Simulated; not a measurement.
# NbReMo (Fmm2): the equilibrium volume

At what volume is NbReMo (Fmm2) free of pressure?

Computed with an electronic-structure code (DFT PBEsol, scalar-relativistic, plane waves, PAW, unless a step's input says otherwise).

1 further run of the same task is left out (it didn't finish).

### 1 Starting point

It takes space group Fmm2 (No. 42, orthorhombic). The conventional cell has a = 3.193 Å, b = 4.535 Å, c = 13.561 Å, α = 90.00°, β = 90.00°, γ = 90.00°. Mo (site symmetry mm2) is surrounded by 2 Re at 2.70 Å and 4 Mo at 2.77 Å and 2 Nb at 2.82 Å. Nb (site symmetry mm2) is surrounded by 4 Nb at 2.77 Å and 2 Re at 2.78 Å and 2 Mo at 2.82 Å. Around Re (site symmetry mm2) lie 2 Mo at 2.70 Å and 4 Re at 2.77 Å and 2 Nb at 2.78 Å.

Coordinates:

```cif
data_structure
_symmetry_space_group_name_H-M 'Fmm2'
_symmetry_Int_Tables_number 42
_cell_length_a 3.1933
_cell_length_b 4.5345
_cell_length_c 13.5609
_cell_angle_alpha 90.000
_cell_angle_beta 90.000
_cell_angle_gamma 90.000
_cell_volume 196.36
loop_
_atom_site_label
_atom_site_type_symbol
_atom_site_symmetry_multiplicity
_atom_site_Wyckoff_symbol
_atom_site_fract_x
_atom_site_fract_y
_atom_site_fract_z
_atom_site_occupancy
Mo1 Mo 4 a 0.50000 0.00000 0.50355 1
Nb1 Nb 4 a 0.50000 0.00000 0.83215 1
Re1 Re 4 a 0.00000 0.00000 0.66430 1
```

### 2 Relaxing cell and atoms

input.yaml reads:

```yaml
crystal:
  lattice:
    - [0.0, 2.267261, 6.780436]
    - [1.596654, 0.0, 6.780436]
    - [1.596654, 2.267261, 0.0]
  atoms:
    - { symbol: Mo, position: [0.996449, 0.996449, 0.003551] }
    - { symbol: Nb, position: [0.667849, 0.667849, 0.332151] }
    - { symbol: Re, position: [0.335704, 0.335704, 0.664296] }
basis:
  ecutwfc: 420
  ecutrho_ratio: 4
kpoints:
  mp_grid: { grid: [14, 14, 14] }
hamiltonian:
  xc: pbesol
scf:
  occupations: { method: gaussian, width: 0.05 }
output:
  forces: true
  stress: true
  eigenvalues: true
relax:
  f_tol: 0.01
  max_steps: 60
  cell: { stress_tol: 0.04 }
```

On the command line:

```console
> dft run input.yaml --threads 8 --pin off --max-ram 15360MiB --backend cpu --events-out ev --progress --plain --runs-dir out
```

The program printed:

```text
Warning: RAYON_NUM_THREADS=8 ignored (pool sized by the plan → 8); use --threads N
basis.fft_grid_basis auto: the FFT boxes are laid along the combinations [[1, -1, 0], [0, 1, 0], [0, 0, 1]] of the cell's own vectors, 2.773, 6.966 and 2.773 Å long. The dense box has 20×48×20 points. Along the cell's own vectors, as sized, it would have 48×48×20, 2.40 times as many. basis.fft_grid_basis: typed keeps the cell's own vectors: state it where this run's energies or levels are differenced outside the engine with another run's, or held beside a run that keeps those vectors.
Engine: dft, x86_64-unknown-linux-gnu
Pseudopotentials: kind: paw
Pseudopotential: Mo, paw, valence charge 14, recommended cutoff 420 eV (normal), Mo.paw
Pseudopotential: Nb, paw, valence charge 13, recommended cutoff 420 eV (normal), Nb.paw
Pseudopotential: Re, paw, valence charge 15, recommended cutoff 420 eV (normal), Re.paw
Functional definition: PBEsol
  exchange = pbesol_x
  correlation = pbesol_c
Crystal: 3 atoms, lattice volume = 49.091 Å³
Basis set: ecut = 420 eV, 965 PW (Γ), FFT grids on a1−a2, a2, a3, exchange–correlation on 40×96×40 points (8 copies of the dense FFT grid, shifted against one another)
Bands: 26, of which v1, the nominal top of the filled ones, is band 21 counted from 1 (20 counted from 0)
Symmetry: 4 space group operations
Space group: Fmm2 (ITA 42), of the structure as read, at distance tolerance 3.7e-5 Å
k-points: 428 of 2744 (time reversal used)
Non-local potential: Mo, projectors of the file, l = 0: 3, l = 1: 2, l = 2: 2, l = 3: 1
Non-local potential: Nb, projectors of the file, l = 0: 3, l = 1: 2, l = 2: 2, l = 3: 1
Non-local potential: Re, projectors of the file, l = 0: 3, l = 1: 2, l = 2: 2, l = 3: 1
PAW form: soft (Blöchl's): semilocal exchange-correlation on the pseudo side does not see the compensation charge
PAW frozen core: Mo, regenerated for the run's functional, and the local potential with it (the file was generated under x = pbe(κ = 0.804, μ = 0.2195149727645171), c = pbe(β = 0.06672455060314922))
PAW frozen core: Nb, regenerated for the run's functional, and the local potential with it (the file was generated under x = pbe(κ = 0.804, μ = 0.2195149727645171), c = pbe(β = 0.06672455060314922))
PAW frozen core: Re, regenerated for the run's functional, and the local potential with it (the file was generated under x = pbe(κ = 0.804, μ = 0.2195149727645171), c = pbe(β = 0.06672455060314922))
PAW one-centre angular grid: Mo, 590 points (default); XC on 64 Gauss nodes
PAW one-centre angular grid: Nb, 590 points (default); XC on 64 Gauss nodes
PAW one-centre angular grid: Re, 590 points (default); XC on 64 Gauss nodes
Initial density: superposition of atomic densities (neutral atoms: chi_scale 0, normalization atom), corrected by the library's trained network
Initial wavefunctions: pseudopotential atomic-orbital guess
Functional: x = pbesol(κ = 0.804, μ = 0.12345679012345678), c = pbesol(β = 0.046)
SCF iter   1: F=—  HF=-20130.290874 eV  |F-HF|=—  |Δ(HF+E_count)|=         —  Δρ=7.90e-3  dr2=1.03e-1  ethr=1.77e-3  ⟨swp⟩=5.1  Hψ=40503  notcnv=0
preconditioner: auto → Kerker (q_TF=auto, 2.658 Å⁻¹)  [metal: Δε(μ)=0.001 eV  Ē_g=4.645 eV  σ=0.050 eV  W_gap=0.01  n_scr=12 (ndim 8)  ℏωp=22.5 eV  f_vac=0.000  D(μ)=1.45/eV (n_scr^D=4)]
SCF iter   2: F=—  HF=-20130.284789 eV  |F-HF|=—  |Δ(HF+E_count)|=   6.09e-3  Δρ=4.05e-3  dr2=2.90e-2  ethr=2.44e-4  ⟨swp⟩=1.0  Hψ=14572  notcnv=0  defer=4
SCF iter   3: F=—  HF=-20130.281900 eV  |F-HF|=—  |Δ(HF+E_count)|=   2.89e-3  Δρ=5.29e-4  dr2=4.20e-4  ethr=6.89e-5  ⟨swp⟩=1.8  Hψ=11503  notcnv=0  defer=4
SCF iter   4: F=—  HF=-20130.281833 eV  |F-HF|=—  |Δ(HF+E_count)|=   6.67e-5  Δρ=1.04e-4  dr2=2.17e-5  ethr=1.00e-6  ⟨swp⟩=2.0  Hψ=14284  notcnv=0  defer=4
SCF iter   5: F=—  HF=-20130.281833 eV  |F-HF|=—  |Δ(HF+E_count)|=   3.20e-8  Δρ=2.35e-5  dr2=3.56e-7  ethr=5.16e-8  ⟨swp⟩=2.2  Hψ=13948  notcnv=0  defer=48
SCF iter   6: F=-20130.281833 eV  HF=-20130.281833 eV  |F-HF|=2.43e-8  |Δ(HF+E_count)|=   5.65e-8  Δρ=5.26e-6  dr2=3.10e-8  ethr=2.38e-10  ⟨swp⟩=6.5  Hψ=43591  notcnv=0
SCF 1 converged in 6 iterations: F = -20130.281833 eV  dr2 = 3.10e-8
relax step   1: F+E_penalty+E_count = -20130.28183291 eV  Δ(F+E_penalty+E_count) = +0.000e0 eV  max|allowed force component| = 1.593e-1 eV/Å  Δτ_max = 0.0000 Å  P = -10.533 GPa  Ω = 49.091 Å³  (6 SCF iters, dr2 threshold 1.00e-7 eV, accepted)
Crystal: 3 atoms, lattice volume = 42.833 Å³
Basis set: ecut = 420 eV, 883 PW (Γ), FFT grids on a1−a2, a2, a3, exchange–correlation on 40×96×40 points (8 copies of the dense FFT grid, shifted against one another)
Initial density: handed on by an earlier stage of this run
Initial wavefunctions: those handed on with the density
iter 1 solved again at ethr=2.37e-3 eV; its pass at ethr=3.10e-3 eV (dr2=9.96e-1 eV) is discarded
SCF iter   1: F=—  HF=-20130.030176 eV  |F-HF|=—  |Δ(HF+E_count)|=         —  Δρ=2.05e-2  dr2=9.98e-1  ethr=2.37e-3  ⟨swp⟩=1.0  Hψ=67615  notcnv=0
preconditioner: auto → Kerker (q_TF=auto, 2.719 Å⁻¹)  [metal: Δε(μ)=0.011 eV  Ē_g=5.399 eV  σ=0.050 eV  W_gap=0.12  n_scr=12 (ndim 8)  ℏωp=24.1 eV  f_vac=0.000  D(μ)=1.36/eV (n_scr^D=4)]
SCF iter   2: F=—  HF=-20129.977210 eV  |F-HF|=—  |Δ(HF+E_count)|=   5.30e-2  Δρ=1.10e-2  dr2=3.22e-1  ethr=2.37e-3  ⟨swp⟩=1.0  Hψ=11129  notcnv=0
SCF iter   3: F=—  HF=-20129.950879 eV  |F-HF|=—  |Δ(HF+E_count)|=   2.63e-2  Δρ=1.36e-3  dr2=2.78e-3  ethr=7.66e-4  ⟨swp⟩=2.1  Hψ=13787  notcnv=0  defer=1
SCF iter   4: F=—  HF=-20129.950282 eV  |F-HF|=—  |Δ(HF+E_count)|=   5.98e-4  Δρ=2.84e-4  dr2=1.07e-4  ethr=6.61e-6  ⟨swp⟩=2.2  Hψ=16180  notcnv=0  defer=4
SCF iter   5: F=—  HF=-20129.950262 eV  |F-HF|=—  |Δ(HF+E_count)|=   1.99e-5  Δρ=5.30e-5  dr2=1.78e-6  ethr=2.55e-7  ⟨swp⟩=2.0  Hψ=14850  notcnv=0  defer=4
SCF iter   6: F=-20129.950261 eV  HF=-20129.950261 eV  |F-HF|=2.06e-8  |Δ(HF+E_count)|=   2.33e-7  Δρ=9.55e-6  dr2=3.78e-8  ethr=7.14e-10  ⟨swp⟩=5.6  Hψ=45161  notcnv=0
SCF 2 converged in 6 iterations: F = -20129.950261 eV  dr2 = 3.78e-8
relax step   2: F+E_penalty+E_count = -20129.95026148 eV  Δ(F+E_penalty+E_count) = +3.316e-1 eV  max|allowed force component| = 3.084e-1 eV/Å  Δτ_max = 0.0061 Å  P = +32.540 GPa  Ω = 42.833 Å³  energy of the carried Pulay correction = +2.521e-3 eV  (6 SCF iters, dr2 threshold 3.00e-7 eV, rejected (line search))
Crystal: 3 atoms, lattice volume = 47.398 Å³
Basis set: ecut = 420 eV, 933 PW (Γ), FFT grids on a1−a2, a2, a3, exchange–correlation on 40×96×40 points (8 copies of the dense FFT grid, shifted against one another)
iter 1 solved again at ethr=2.10e-3 eV; its pass at ethr=3.10e-3 eV (dr2=8.84e-1 eV) is discarded
SCF iter   1: F=—  HF=-20130.410325 eV  |F-HF|=—  |Δ(HF+E_count)|=         —  Δρ=1.78e-2  dr2=8.86e-1  ethr=2.10e-3  ⟨swp⟩=1.0  Hψ=60241  notcnv=0
preconditioner: auto → Kerker (q_TF=auto, 2.674 Å⁻¹)  [metal: Δε(μ)=0.004 eV  Ē_g=4.806 eV  σ=0.050 eV  W_gap=0.05  n_scr=12 (ndim 8)  ℏωp=22.9 eV  f_vac=0.000  D(μ)=1.61/eV (n_scr^D=12)]
SCF iter   2: F=—  HF=-20130.367475 eV  |F-HF|=—  |Δ(HF+E_count)|=   4.28e-2  Δρ=9.14e-3  dr2=2.60e-1  ethr=2.10e-3  ⟨swp⟩=1.0  Hψ=11128  notcnv=0
SCF iter   3: F=—  HF=-20130.348743 eV  |F-HF|=—  |Δ(HF+E_count)|=   1.87e-2  Δρ=1.23e-3  dr2=3.75e-3  ethr=6.20e-4  ⟨swp⟩=2.0  Hψ=12859  notcnv=0  defer=1
SCF iter   4: F=—  HF=-20130.348309 eV  |F-HF|=—  |Δ(HF+E_count)|=   4.34e-4  Δρ=2.60e-4  dr2=5.01e-5  ethr=8.94e-6  ⟨swp⟩=1.9  Hψ=14493  notcnv=0  defer=1
SCF iter   5: F=—  HF=-20130.348301 eV  |F-HF|=—  |Δ(HF+E_count)|=   8.06e-6  Δρ=5.61e-5  dr2=4.36e-6  ethr=1.19e-7  ⟨swp⟩=2.0  Hψ=14879  notcnv=0  defer=1
SCF iter   6: F=—  HF=-20130.348300 eV  |F-HF|=—  |Δ(HF+E_count)|=   9.76e-7  Δρ=1.02e-5  dr2=1.05e-7  ethr=1.04e-8  ⟨swp⟩=2.3  Hψ=13622  notcnv=0  defer=1
SCF iter   7: F=—  HF=-20130.348302 eV  |F-HF|=—  |Δ(HF+E_count)|=   2.08e-6  Δρ=1.75e-6  dr2=2.81e-9  ethr=2.50e-10  ⟨swp⟩=2.2  Hψ=14458  notcnv=0  defer=1
SCF iter   8: F=—  HF=-20130.348302 eV  |F-HF|=—  |Δ(HF+E_count)|=  3.89e-10  Δρ=3.35e-7  dr2=1.34e-10  ethr=6.70e-12  ⟨swp⟩=2.0  Hψ=14594  notcnv=0  defer=1
SCF iter   9: F=-20130.348302 eV  HF=-20130.348302 eV  |F-HF|=7.28e-12  |Δ(HF+E_count)|=  1.82e-11  Δρ=7.62e-8  dr2=5.97e-12  ethr=1.00e-12  ⟨swp⟩=5.9  Hψ=46266  notcnv=0
the search or the solves at the SCF's close seem to have found levels that the self-consistency loop had missed (the run counts 2). By its estimate they hold under 1e-12 electrons; where the run keeps them, the occupations were computed again with them
SCF 3 converged in 9 iterations: F = -20130.348302 eV  dr2 = 5.97e-12
relax step   3: F+E_penalty+E_count = -20130.34830213 eV  Δ(F+E_penalty+E_count) = -6.647e-2 eV  max|allowed force component| = 3.653e-2 eV/Å  Δτ_max = 0.0006 Å  P = -1.635 GPa  Ω = 47.398 Å³  energy of the carried Pulay correction = +6.498e-4 eV  (9 SCF iters, accepted)
[... 11 lines left out ...]
relax step   4: F+E_penalty+E_count = -20130.34978314 eV  Δ(F+E_penalty+E_count) = -1.481e-3 eV  max|allowed force component| = 8.334e-3 eV/Å  Δτ_max = 0.0009 Å  P = +0.155 GPa  Ω = 47.097 Å³  energy of the carried Pulay correction = +7.676e-4 eV  (6 SCF iters, dr2 threshold 3.00e-7 eV, accepted)
[... 13 lines left out ...]
relax step   5: F+E_penalty+E_count = -20130.34998958 eV  Δ(F+E_penalty+E_count) = -2.064e-4 eV  max|allowed force component| = 6.545e-3 eV/Å  Δτ_max = 0.0002 Å  P = +0.212 GPa  Ω = 47.084 Å³  energy of the carried Pulay correction = +7.728e-4 eV  (6 SCF iters, dr2 threshold 3.00e-7 eV, accepted)
[... 13 lines left out ...]
relax step   6: F+E_penalty+E_count = -20130.35004364 eV  Δ(F+E_penalty+E_count) = -5.405e-5 eV  max|allowed force component| = 4.322e-3 eV/Å  Δτ_max = 0.0003 Å  P = -0.026 GPa  Ω = 47.125 Å³  energy of the carried Pulay correction = +7.565e-4 eV  (6 SCF iters, dr2 threshold 3.00e-7 eV, accepted)
[... 13 lines left out ...]
relax step   7: F+E_penalty+E_count = -20130.35006044 eV  Δ(F+E_penalty+E_count) = -1.680e-5 eV  max|allowed force component| = 3.665e-4 eV/Å  Δτ_max = 0.0003 Å  P = +0.007 GPa  Ω = 47.119 Å³  energy of the carried Pulay correction = +7.588e-4 eV  (6 SCF iters, dr2 threshold 4.13e-8 eV, accepted)
Initial wavefunctions: pseudopotential atomic-orbital guess (no wavefunctions were taken with the density)
iter 1 solved again at ethr=1.90e-8 eV; its pass at ethr=3.10e-3 eV (dr2=7.98e-6 eV) is discarded
SCF iter   1: F=—  HF=-20130.349299 eV  |F-HF|=—  |Δ(HF+E_count)|=         —  Δρ=1.02e-4  dr2=6.41e-7  ethr=1.90e-8  ⟨swp⟩=4.0  Hψ=73238  notcnv=0
SCF iter   2: F=—  HF=-20130.349299 eV  |F-HF|=—  |Δ(HF+E_count)|=   9.60e-8  Δρ=5.29e-5  dr2=1.67e-7  ethr=1.53e-9  ⟨swp⟩=2.0  Hψ=11579  notcnv=0
SCF iter   3: F=—  HF=-20130.349299 eV  |F-HF|=—  |Δ(HF+E_count)|=   2.63e-8  Δρ=2.32e-6  dr2=1.48e-9  ethr=3.98e-10  ⟨swp⟩=2.2  Hψ=17433  notcnv=0
SCF iter   4: F=—  HF=-20130.349299 eV  |F-HF|=—  |Δ(HF+E_count)|=  2.91e-11  Δρ=3.20e-7  dr2=6.43e-11  ethr=3.51e-12  ⟨swp⟩=2.1  Hψ=15963  notcnv=0
iter 5 did not close the SCF: its close was put off for the readings that it lacked (scf_convergence_deferred on its scf_iter line)
SCF iter   5: F=-20130.349299 eV  HF=-20130.349299 eV  |F-HF|=7.28e-12  |Δ(HF+E_count)|=  3.64e-12  Δρ=4.96e-8  dr2=2.73e-12  ethr=1.00e-12  ⟨swp⟩=1.0  Hψ=11128  notcnv=0
iter 6 did not close the SCF: its close was put off for the readings that it lacked (scf_convergence_deferred on its scf_iter line)
SCF iter   6: F=-20130.349299 eV  HF=-20130.349299 eV  |F-HF|=3.64e-12  |Δ(HF+E_count)|=  7.28e-12  Δρ=1.19e-8  dr2=1.17e-13  ethr=1.00e-12  ⟨swp⟩=1.0  Hψ=11128  notcnv=0
iter 7 did not close the SCF: its close was put off for the readings that it lacked (scf_convergence_deferred on its scf_iter line)
SCF iter   7: F=-20130.349299 eV  HF=-20130.349299 eV  |F-HF|=7.28e-12  |Δ(HF+E_count)|=  3.64e-12  Δρ=3.39e-9  dr2=1.43e-14  ethr=1.00e-12  ⟨swp⟩=1.0  Hψ=11128  notcnv=0
iter 8 did not close the SCF: its close was put off for the readings that it lacked (scf_convergence_deferred on its scf_iter line)
SCF iter   8: F=-20130.349299 eV  HF=-20130.349299 eV  |F-HF|=3.64e-12  |Δ(HF+E_count)|=  3.64e-12  Δρ=6.91e-10  dr2=3.80e-16  ethr=1.00e-12  ⟨swp⟩=1.0  Hψ=11128  notcnv=0
SCF iter   9: F=-20130.349299 eV  HF=-20130.349299 eV  |F-HF|=0.00e0  |Δ(HF+E_count)|=  3.64e-12  Δρ=1.63e-10  dr2=1.52e-17  ethr=1.00e-12  ⟨swp⟩=1.8  Hψ=24906  notcnv=0
SCF 8 converged in 9 iterations: F = -20130.349299 eV  dr2 = 1.52e-17
relax step   8: F+E_penalty+E_count = -20130.34929876 eV  Δ(F+E_penalty+E_count) = +7.617e-4 eV  max|allowed force component| = 3.212e-4 eV/Å  Δτ_max = 0.0000 Å  P = +0.008 GPa  Ω = 47.119 Å³  stress off target by 1.04e-2 GPa  SCF on the basis re-selected at this cell (its energy is not comparable with the rows above)  (9 SCF iters)
basis re-selected at this cell: Δ(F+E_penalty+E_count) = +7.617e-4 eV, ΔP = +0.001 GPa vs the last step (what re-selecting the basis moved, of the pressure what is left beyond the Pulay correction that the steps carried, after the strain that the cell walked since its last selection, with what the two solves' SCF thresholds leave and, on support functions, any second-order correction that the steps lacked; it is no measure of the basis error at this ecutwfc). This SCF's stress stands 1.04e-2 GPa from its target on what of the cell is left free (relax.cell.stress_tol is 4.00e-2 GPa) and its largest allowed force component is 3.21e-4 eV/Å (relax.f_tol is 1.00e-2 eV/Å): within both
SCF converged after 9 iterations
Free energy (F): -20130.349299 eV
Harris-Foulkes:  -20130.349299 eV  (|F-HF|=0.00e0)
Internal energy: -20130.347231 eV  (E = F + TS)
E sigma→0 (E₀):  -20130.348265 eV
Entropy (-TS):   -0.002068 eV (-0.689 meV/atom)
Fermi energy:    21.549439 eV
--- Per-component energies (eV) ---
  E_band       = -189.808624
  E_kinetic    = 1379.050175
  E_local      = -2265.752865  (includes V_loc(G=0)·N_el)
  E_nonlocal   = 316.703105
  E_hartree    = 763.130490
  E_xc         = -759.148444
  E_vxc        = -746.376975  (∫ρ·V_xc dr)
  E_paw        = -14692.535157  (= ΣΔE_a)
  E_vpaw       = -399.693018  (= ΣTr[D̂ρ^β])
  E_aug_tail   = -0.000026  (compensation charges beyond the density's cutoff)
  E_ewald      = -4872.425779
  E_core_change = 0.631270  (= ΣΔE_core)
  E_smearing   = -0.002068  (= −TS)
  E_closure    = -0.000000  (closes the sum)
  Σ components = -20130.349299   (vs F -20130.349299, Δ=0.00e0)
--- Forces (eV/Å), atoms counted from 1 ---
  atom   1  Mo     0.00000000    -0.00000000    -0.00012784
  atom   2  Nb    -0.00000000     0.00000000    -0.00019336
  atom   3  Re    -0.00000000     0.00000000     0.00032119
  max |Σ_I F_I| component: 4.06e-9 eV/Å
--- Stress (GPa, compression-positive) ---
        0.008759       0.000000       0.000000
        0.000000       0.010396       0.000000
        0.000000       0.000000       0.004557
  P = ⅓ Tr σ = 0.0079 GPa (0.079 kbar)
--- Band table (eV; the first three rows and the last of 428) ---
  k-point 0: bands = ["-58.8210", "-39.4953", "-33.0453", "-20.7128", "-20.4399", "-20.2273", "-13.6604", "-13.1418", "-12.9204", "-9.2144", "-8.4780", "-8.1993", "12.9630", "15.7735", "16.8392", "17.7802", "19.0134", "20.0064", "20.1117", "20.3986", "20.5608", "20.8566", "22.5401", "22.6915", "23.0877", "23.4122"]
  k-point 1: bands = ["-58.8186", "-39.4888", "-33.0350", "-20.7084", "-20.4594", "-20.2473", "-13.6530", "-13.1706", "-12.9473", "-9.2058", "-8.5223", "-8.2381", "13.1456", "15.9385", "17.0031", "17.8112", "19.0358", "19.8389", "20.0532", "20.2877", "20.5856", "20.6350", "22.4399", "22.6493", "23.0652", "23.4513"]
  k-point 2: bands = ["-58.8119", "-39.4705", "-33.0061", "-20.6959", "-20.5295", "-20.2868", "-13.6324", "-13.2776", "-12.9943", "-9.1814", "-8.6883", "-8.3005", "13.6605", "16.3713", "17.3892", "17.8820", "19.0113", "19.3755", "19.7004", "20.1678", "20.2596", "21.0197", "22.2506", "22.4890", "22.9965", "23.4907"]
  k-point 427: bands = ["-58.8210", "-39.4954", "-33.0452", "-20.7142", "-20.4399", "-20.2274", "-13.6527", "-13.1416", "-12.9204", "-9.2249", "-8.4785", "-8.1993", "13.3935", "15.5535", "16.1923", "17.6817", "19.3556", "19.6863", "20.2810", "20.3551", "20.5867", "21.9944", "22.1818", "22.6669", "22.8040", "22.9646"]
--- Relaxed structure (7 steps of the walk, 6 accepted, 1 SCFs on fresh bases) ---
  F+E_penalty+E_count = -20130.34929876 eV   max|allowed force component| = 3.212e-4 eV/Å   (the final SCF, on the basis selected at the relaxed cell)
  cell:  # Å, volume = 47.1192 Å³
    - [0.0, 2.231704675755587, 6.702650192886248]
    - [1.5750147834063213, 0.0, 6.702650192886248]
    - [1.5750147834063213, 2.231704675755587, 0.0]
  atoms:
    - { symbol: Mo, position: [0.9963411565072356, 0.9963411565072354, 0.003658843492764463] }
    - { symbol: Nb, position: [0.667828708839999, 0.6678287088399988, 0.3321712911600011] }
    - { symbol: Re, position: [0.33583213465276573, 0.3358321346527655, 0.6641678653472344] }
```

Wall time 27 s (8 threads of Intel Xeon 6975P-C (Granite Rapids), shared host); peak memory 0.93 GiB.

How the relaxation went:

| step | energy from step 1 (meV/atom) | largest force component (eV/Å) | pressure (GPa) | volume (Å³/atom) |
| --- | --- | --- | --- | --- |
| 1 | 0.0 | 0.159 | -10.53 | 16.364 |
| 2 | 110.5 | 0.308 | 32.54 | 14.278 |
| 3 | -22.2 | 0.037 | -1.63 | 15.799 |
| 4 | -22.7 | 0.008 | 0.16 | 15.699 |
| 5 | -22.7 | 0.007 | 0.21 | 15.695 |
| 6 | -22.7 | 0.004 | -0.03 | 15.708 |
| 7 | -22.7 | 0.000 | 0.01 | 15.706 |
| 8 | -22.5 | 0.000 | 0.01 | 15.706 |

Step 1 is the start. Step 2 was tried and not accepted. Step 8 repeats the geometry before it on a plane-wave basis chosen anew for the final cell, which shifts the energy by +0.3 meV/atom. The run keeps the 4 symmetry operations that it found, so it can't reach a distortion that breaks them.

In short: volume 15.706 Å³/atom, pressure 0.01 GPa, a metal on this mesh.

### 3 The cell, before and after

How the cell compares, before and after:

| cell as typed | before | after | change |
| --- | --- | --- | --- |
| a (Å) | 7.149 | 7.064 | -1.2 % |
| b (Å) | 6.966 | 6.885 | -1.2 % |
| c (Å) | 2.773 | 2.732 | -1.5 % |
| β (°) | 74.97 | 75.04 | +0.07° |
| γ (°) | 22.61 | 22.54 | -0.07° |
| volume (Å³/atom) | 16.364 | 15.706 | -4.0 % |
| shortest distance (Å) | 2.702 | 2.667 | -1.3 % |
| space group | Fmm2 | Fmm2 | same |

### 4 What came out

| quantity | value |
| --- | --- |
| volume | 15.706 Å³/atom |
| pressure | 0.01 GPa |
| conventional cell | a = 3.150 Å, b = 4.463 Å, c = 13.405 Å, α = 90.00°, β = 90.00°, γ = 90.00° |
| gap on the mesh | none (metal) |

In words: From the first run shown, the volume went from 16.36 to 15.71 Å³/atom (-4.0 %) in one relaxation, where the pressure is zero within 0.01 GPa. Spin–orbit coupling is left out, though the cell holds Re; in elements this heavy it can shift levels and gaps by tenths of an eV.
